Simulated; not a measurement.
# FGeH4NOS: rigid torsion scan

A script is to give a rigid torsion scan; the system is FGeH4NOS. SMILES: [NH2][Ge]([OH])([F])[SH].

Program: an electronic-structure code, driven from Python. Level of theory: PBE0+D4/def2-SVP. These are calculated values, not measurements.

## 1. The structure

Bond lengths: N1–Ge2 1.893 Å, Ge2–O3 1.782 Å, Ge2–F4 1.711 Å, Ge2–S5 2.203 Å, N1–H6 1.110 Å, N1–H7 1.015 Å, O3–H8 0.921 Å, S5–H9 1.413 Å. Angles: N1–Ge2–O3 108.5°, N1–Ge2–F4 108.8°, N1–Ge2–S5 109.7°, O3–Ge2–F4 109.4°, O3–Ge2–S5 109.7°, F4–Ge2–S5 110.7°, Ge2–N1–H6 103.0°, Ge2–N1–H7 108.6°, H6–N1–H7 106.3°, Ge2–O3–H8 105.8°, Ge2–S5–H9 94.5°.

The script holds or builds the structure itself.

## 2. The code

run_torsion.py reads:

```python
"""Energy of FGeH4NOS as one group turns about a bond."""

import dft as az
from ase import Atoms

BASIS_SET = "def2-SVP"
FUNCTIONAL = "PBE0"
VDW = "d4"
FMAX = 0.02


def main() -> None:
    atoms = Atoms(["N", "Ge", "O", "F", "S", "H", "H", "H", "H"], positions=[
        (1.4396, 0.3946, -0.6557),
        (-0.2821, -0.2762, -0.2442),
        (-0.1984, -2.056, -0.1938),
        (-1.3697, 0.2082, -1.4731),
        (-0.9294, 0.492, 1.7163),
        (1.2877, 1.4944, -0.6479),
        (2.0606, 0.1875, 0.1194),
        (-1.0448, -2.3399, 0.0336),
        (-0.8749, 1.8492, 1.3283),
    ])

    # relax first, so that the scan starts from a minimum
    first = (
        az.Crystal.molecule_from_ase(atoms).calculation()
        .basis(gaussian=BASIS_SET)
        .functional(FUNCTIONAL, dispersion=VDW)
        .relax(force_tolerance=FMAX, max_steps=80)
    )
    atoms.positions = first.run(threads=1, backend="cpu").report["positions_ang"]

    start = atoms.get_dihedral(0, 1, 4, 8)
    energies = {}
    for turn in range(0, 360, 40):
        turned = atoms.copy()
        turned.set_dihedral(0, 1, 4, 8, start + turn, indices=[4, 8])
        calculation = (
            az.Crystal.molecule_from_ase(turned).calculation()
            .basis(gaussian=BASIS_SET)
            .functional(FUNCTIONAL, dispersion=VDW)
        )
        energies[round((start + turn) % 360)] = calculation.run(threads=1, backend="cpu").report["free_energy_ev"]
    floor = min(energies.values())
    print("dihedral N0-Ge1-S4-H8 (deg)   E - E(min) (kcal/mol)")
    for angle, e in sorted(energies.items()):
        print(f"{angle:8d} {23.060548 * (e - floor):14.3f}  " + "#" * int(30 * (e - floor) / max(max(energies.values()) - floor, 1e-9)))


if __name__ == "__main__":
    main()
```

## 3. The run

Command:

```console
> python run_torsion.py
```

The program printed:

```text
dihedral N0-Ge1-S4-H8 (deg)   E - E(min) (kcal/mol)
       4          3.125  ##############################
      44          2.786  ##########################
      84          1.117  ##########
     124          0.000
     164          1.198  ###########
     204          2.741  ##########################
     244          2.159  ####################
     284          0.759  #######
     324          1.227  ###########
```

Run time: 4.5 min. Hardware: 1 thread of Arm Neoverse V2, shared host; peak memory 0.35 GiB.

## 4. How the relaxation of run 0 went

Step by step:

```csv
step,E - E(step 1) (eV),largest force component (eV/Å)
1,0.0000,2.8775
2,-0.3619,1.2027
3,-0.4301,0.5926
4,-0.4746,0.1891
5,-0.4777,0.1388
6,-0.4834,0.4176
7,-0.4910,0.1456
8,-0.4973,0.1575
9,-0.4992,0.1662
10,-0.4969,0.4700
11,-0.5062,0.0869
12,-0.5087,0.1841
13,-0.5217,0.1245
14,-0.5251,0.1812
15,-0.5342,0.0813
16,-0.5351,0.1579
17,-0.5190,0.9480
18,-0.5418,0.1001
19,-0.5479,0.1628
20,-0.5337,0.9517
21,-0.5516,0.1181
22,-0.5527,0.0966
23,-0.5532,0.1797
24,-0.5518,0.1878
25,-0.5542,0.0379
26,-0.5542,0.0337
27,-0.5542,0.0297
28,-0.5543,0.0055
```

Step 1 is the start. Steps 10, 17, 20, 24, 27 were tried and not accepted.

Before: Bond lengths: N1–Ge2 1.893 Å, Ge2–O3 1.782 Å, Ge2–F4 1.711 Å, Ge2–S5 2.203 Å, N1–H6 1.110 Å, N1–H7 1.015 Å, O3–H8 0.921 Å, S5–H9 1.413 Å. Angles: N1–Ge2–O3 108.5°, N1–Ge2–F4 108.8°, N1–Ge2–S5 109.7°, O3–Ge2–F4 109.4°, O3–Ge2–S5 109.7°, F4–Ge2–S5 110.7°, Ge2–N1–H6 103.0°, Ge2–N1–H7 108.6°, H6–N1–H7 106.3°, Ge2–O3–H8 105.8°, Ge2–S5–H9 94.5°.

After: Bond lengths: N1–Ge2 1.786 Å, Ge2–O3 1.758 Å, Ge2–F4 1.743 Å, Ge2–S5 2.207 Å, N1–H6 1.013 Å, N1–H7 1.014 Å, O3–H8 0.964 Å, S5–H9 1.351 Å. Angles: N1–Ge2–O3 105.9°, N1–Ge2–F4 112.4°, N1–Ge2–S5 113.4°, O3–Ge2–F4 105.4°, O3–Ge2–S5 117.0°, F4–Ge2–S5 102.7°, Ge2–N1–H6 118.2°, Ge2–N1–H7 117.0°, H6–N1–H7 112.9°, Ge2–O3–H8 113.1°, Ge2–S5–H9 91.3°.

Run 0 is this relaxation; the runs after it count from 1.

## 5. What each run gave

The 9 runs, in the order started:

| run | turn (°) | energy from run 1 (eV) | SCF cycles | CPU time (s) |
| --- | --- | --- | --- | --- |
| 1 | 0 | 0.0000 | 18 | 5.1 |
| 2 | 40 | 0.0519 | 18 | 5 |
| 3 | 80 | 0.1189 | 18 | 5 |
| 4 | 120 | 0.0936 | 18 | 5 |
| 5 | 160 | 0.0329 | 18 | 5 |
| 6 | 200 | 0.0532 | 18 | 5 |
| 7 | 240 | 0.1355 | 18 | 5.1 |
| 8 | 280 | 0.1208 | 17 | 5 |
| 9 | 320 | 0.0484 | 18 | 5.1 |

## 6. Outcome

```
              quantity     value
         runs compared         9
       range of energy  0.135 eV
lowest point, turn (°)         0
```

In words: The lowest point lies at a turn of 0°, the highest 0.135 eV (13.1 kJ/mol) above it at 240°. The grid can miss the true lowest and highest points, and the rest of the molecule is held rigid. Run 0: After 22 moves the largest shift is 1.185 Å, of atom 9 (H). So large a move can change the bonding: the results belong to the relaxed structure. The scan is rigid and the energies are electronic, in a modest basis. With rigid groups the curve can differ much from the relaxed path, the start wasn't checked as a minimum of this torsion, and equivalent turns needn't return to the same energy.
